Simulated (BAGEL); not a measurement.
# FCI/STO-3G (density fitting with qzvpp-jkfit) run of KCl (SMILES [Cl][K])

Aim: the vertical ionisation energy of KCl at FCI/STO-3G (density fitting with qzvpp-jkfit), from 2 runs. 

The results are computed with BAGEL 1.2.2.

6 further runs of the same task are left out: 4 that didn't finish, 2 set aside as unsound or not needed. Runs told in other sessions of the task aren't counted.

### Step 1. Starting point

KCl: 2 atoms, total charge 0, spin state singlet. SMILES: `[Cl][K]`. The coordinates come from a PBE0-D4/def2-TZVP relaxation.

Bond lengths: Cl1–K2 2.684 Å.

### Step 2. A single-point energy at FCI/STO-3G (density fitting with qzvpp-jkfit)

input.json

```json
{ "bagel": [

{
  "title": "molecule",
  "basis": "sto-3g",
  "df_basis": "qzvpp-jkfit",
  "angstrom": true,
  "geometry": [
    { "atom": "Cl", "xyz": [       1.142550,      -0.405560,       0.575750 ] },
    { "atom": "K", "xyz": [      -1.142550,       0.405560,      -0.575750 ] }
  ]
},

{
  "title": "hf"
},

{
  "title": "fci",
  "nstate": 1,
  "ncore": 10
}

]}
```

Run with:

```
$ BAGEL_NUM_THREADS=1 BAGEL input.json > input.out
```

The log of the run:

```text
* using 1 threads per process

  ===============================================================
  ===============================================================

  *** Geometry ***

  { "atom" : "Cl", "xyz" : [      2.159107,     -0.766397,      1.088010 ] },
  { "atom" : "K", "xyz" : [     -2.159107,      0.766397,     -1.088010 ] },

  Number of auxiliary basis functions:      288

  Since a DF basis is specified, we compute 2- and 3-index integrals:
    o Being stored without compression. Storage requirement is 0.001 GB

  Number of basis functions:       22
  Number of electrons      :       36

    * METHOD: MOLECULE                             0.03

  *** RHF ***

  === Nuclear Repulsion ===
    63.6751665538

      * DIIS with orbital gradients will be used.

  === RHF iteration (sto-3g) ===
      0      -1047.71336792          0.00725011           0.00
      1      -1047.73753597          0.00166055           0.00
      2      -1047.73851189          0.00033529           0.00
      3      -1047.73857156          0.00009353           0.00
      4      -1047.73857747          0.00001348           0.00
      5      -1047.73857760          0.00000156           0.00
      6      -1047.73857760          0.00000022           0.00
      7      -1047.73857760          0.00000002           0.00
      8      -1047.73857760          0.00000000           0.00
    * SCF iteration converged.

    * Permanent dipole moment:
           (    3.349407,    -1.188907,     1.687822) a.u.

    * METHOD: HF                                   0.06

  ---------------------------
        FCI calculation
  ---------------------------

  Performs exactly the same way as Knowles & Handy 1984 CPL

  o alpha-beta strings
      length:           990
  o size of the space
      determinant space:  245025
      spin-adapted space: 70785

  o single displacement lists (alpha)
      length:         19800
  o single displacement lists (beta)
      length:         19800

     guess   0:   closed 11111111....         open ............

  === FCI iteration ===

      0  0     -1047.73857760     3.96e-04      0.37
      1  0     -1047.75726270     1.29e-04      0.37
      2  0     -1047.75937234     4.56e-05      0.37
      3  0     -1047.75965547     1.99e-05      0.37
      4  0     -1047.75968836     4.74e-06      0.38
      5  0     -1047.75969052     1.55e-06      0.37
      6  0     -1047.75969073     4.97e-07      0.38
      7  0     -1047.75969075     1.18e-07      0.37
      8  0     -1047.75969075     2.97e-08      0.38
      9  0     -1047.75969075     1.05e-08      0.37
     10  0     -1047.75969075     2.95e-09      0.38
     11  0     -1047.75969075     9.68e-10      0.37
     12  0     -1047.75969075     2.73e-10      0.38
     13  0 *   -1047.75969075     7.03e-11      0.36

     * ci vector, state   0, <S^2> = -0.0000
       22222222....     0.9902992297

    * METHOD: FCI                                  5.32

  ===============================================================
```

It took 5.7 s on 1 thread of Intel Xeon 6975P-C (Granite Rapids), shared host; peak memory 0.39 GiB.

### Step 3. The doublet cation, same level

fci.json

```json
{ "bagel": [

{
  "title": "molecule",
  "basis": "sto-3g",
  "df_basis": "qzvpp-jkfit",
  "angstrom": true,
  "geometry": [
    { "atom": "Cl", "xyz": [       1.142550,      -0.405560,       0.575750 ] },
    { "atom": "K", "xyz": [      -1.142550,       0.405560,      -0.575750 ] }
  ]
},

{ "title": "hf", "charge": 2 },

{ "title": "fci", "nstate": 1, "charge": 1, "ncore": 10, "nspin": 1 }

]}
```

Run with:

```
$ BAGEL_NUM_THREADS=1 BAGEL fci.json > fci.out
```

The log of the run:

```text
* using 1 threads per process

  ===============================================================
  ===============================================================

  *** Geometry ***

  { "atom" : "Cl", "xyz" : [      2.159107,     -0.766397,      1.088010 ] },
  { "atom" : "K", "xyz" : [     -2.159107,      0.766397,     -1.088010 ] },

  Number of auxiliary basis functions:      288

  Since a DF basis is specified, we compute 2- and 3-index integrals:
    o Being stored without compression. Storage requirement is 0.001 GB

  Number of basis functions:       22
  Number of electrons      :       36

    * METHOD: MOLECULE                             0.03

  *** RHF ***

  === Nuclear Repulsion ===
    63.6751665538

      * DIIS with orbital gradients will be used.

  === RHF iteration (sto-3g) ===
      0      -1046.82212279          0.00978751           0.00
      1      -1046.84132320          0.00183163           0.00
      2      -1046.84216450          0.00019472           0.00
      3      -1046.84217379          0.00002814           0.00
      4      -1046.84217396          0.00000279           0.00
      5      -1046.84217396          0.00000026           0.00
      6      -1046.84217396          0.00000003           0.00
      7      -1046.84217396          0.00000000           0.00
    * SCF iteration converged.

    * Permanent dipole moment:
           (   -0.283640,     0.100681,    -0.142931) a.u.

    * METHOD: HF                                   0.05

  ---------------------------
        FCI calculation
  ---------------------------

  Performs exactly the same way as Knowles & Handy 1984 CPL

  o alpha-beta strings
      length:          1287
  o size of the space
      determinant space:  392040
      spin-adapted space: 188760

  o single displacement lists (alpha)
      length:         19800
  o single displacement lists (beta)
      length:         33264

     guess   0:   closed 1111111.....         open .......1....

  === FCI iteration ===

      0  0     -1047.55064101     3.08e-04      0.61
      1  0     -1047.57181069     9.75e-05      0.60
      2  0     -1047.57310893     2.13e-05      0.60
      3  0     -1047.57315861     4.41e-06      0.61
      4  0     -1047.57316049     7.59e-07      0.61
      5  0     -1047.57316055     1.11e-07      0.61
      6  0     -1047.57316055     1.67e-08      0.61
      7  0     -1047.57316055     3.41e-09      0.61
      8  0     -1047.57316055     6.99e-10      0.62
      9  0     -1047.57316055     1.59e-10      0.62
     10  0 *   -1047.57316055     3.80e-11      0.57

     * ci vector, state   0, <S^2> = 0.7500
       2222222a....    -0.9884835604
       22222a2ab...    -0.0751621997
       22222b2aa...     0.0637840344

    * METHOD: FCI                                  6.87

  ===============================================================
```

Run time: 7.2 s. Hardware: 1 thread of Intel Xeon 6975P-C (Granite Rapids), shared host; peak memory 0.58 GiB.

### Step 4. Results

At FCI/STO-3G (density fitting with qzvpp-jkfit), 10 core orbitals frozen:

| quantity | value |
| --- | --- |
| singlet KCl: total energy | -1047.75969 Eh |
| doublet cation: total energy | -1047.57316 Eh |
| vertical ionisation energy (to the doublet cation) | 5.076 eV |

In words: Removing an electron at fixed nuclei costs 5.08 eV (490 kJ/mol). In a minimal basis such a difference can be off by several eV, whatever the method.
